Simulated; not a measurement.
C2H4FSi2, SMILES F[SiH2]C#C[SiH2], a ladder of methods at one geometry

With the program through its Python package.

At the Python prompt:
```pycon
>>> from dataclasses import dataclass
>>> from pathlib import Path
>>> import dft as az
>>> import numpy as np
>>> @dataclass
... class Settings:
...     basis: str = "cc-pVDZ"
...
>>> opts = Settings()
>>> geometry_ang = [
...     ("F", (0.3495, 0.9359, -2.9388)),
...     ("Si", (0.332, 1.537, -1.448)),
...     ("C", (-0.0069, 0.1143, -0.2893)),
...     ("C", (-0.0989, -0.7924, 0.4744)),
...     ("Si", (-0.4805, -2.2374, 1.6249)),
...     ("H", (-0.7126, 2.598, -1.3021)),
...     ("H", (1.6922, 2.1545, -1.1917)),
...     ("H", (-1.6609, -1.9638, 2.4499)),
...     ("H", (0.6746, -2.3924, 2.6035)),
... ]
>>> geometry = az.Crystal.molecule()
>>> for symbol, xyz in geometry_ang:
...     geometry = geometry.atom(symbol, xyz)
...
>>> calculation = geometry.calculation().basis(gaussian=opts.basis).spin("collinear", total=1)
>>> print("functional    E (Ha)        dipole (D)   HOMO (eV)  LUMO (eV)")
functional    E (Ha)        dipole (D)   HOMO (eV)  LUMO (eV)
>>> for name in ["pbe0", "cam_b3lyp", "hf", "b3lyp"]:
...     rep = calculation.functional(name).forces().orbitals().run(threads=1, runs_dir="runs").report
...     lines = Path(rep["orbitals_path"]).read_text().splitlines()
...     field_of = lambda key: [line.split("=")[1].strip() for line in lines if line.startswith(key)]
...     orbitals = [(27.211386 * float(e), s, float(n)) for e, s, n in zip(field_of("Ene="), field_of("Spin="), field_of("Occup="))]
...     homo = max(e for e, _, n in orbitals if n > 0.5)
...     lumo = min(e for e, _, n in orbitals if n < 0.5)
...     dipole = 4.803205 * np.linalg.norm(rep["charge_distribution"]["dipole_moment_e_ang"])
...     print(f"{name:10s} {rep['free_energy_ev'] / 27.211386246:14.6f} {dipole:9.3f} {homo:11.3f} {lumo:10.3f}")
...
pbe0          -756.949632     1.423      -6.731     -3.153
cam_b3lyp     -757.324621     1.387      -7.865     -2.199
hf            -755.345295     1.577      -9.555      0.639
b3lyp         -757.428890     1.349      -6.404     -3.492
```

What to keep in mind:
- Total energies depend on the basis set; only differences at equal settings carry meaning.
- The geometry is a force-field or estimated start, not a minimum of this method, and the basis set is short of its limit. A lower total doesn't mark the better method: functionals have no common bound, and MP2 and coupled cluster aren't variational.
- The species is open-shell (spin multiplicity 2).
- b3lyp holds the VWN-RPA fit, as in Gaussian; the form of ORCA and Turbomole is b3lyp5.
- Levels such as HOMO and LUMO are orbital energies: with these approximate functionals they aren't the ionisation energy and electron affinity, and their gap isn't the fundamental gap.
- For Al to Cl the sets with a tight d function, cc-pV(X+d)Z, are usual.
- The whole script took 23 s on 1 thread of Intel(R) Xeon(R) Platinum 8488C (Sapphire Rapids), with other jobs on the host, peak memory 0.39 GiB.

(Lines on the test bed's own set-up are left out of the output.)
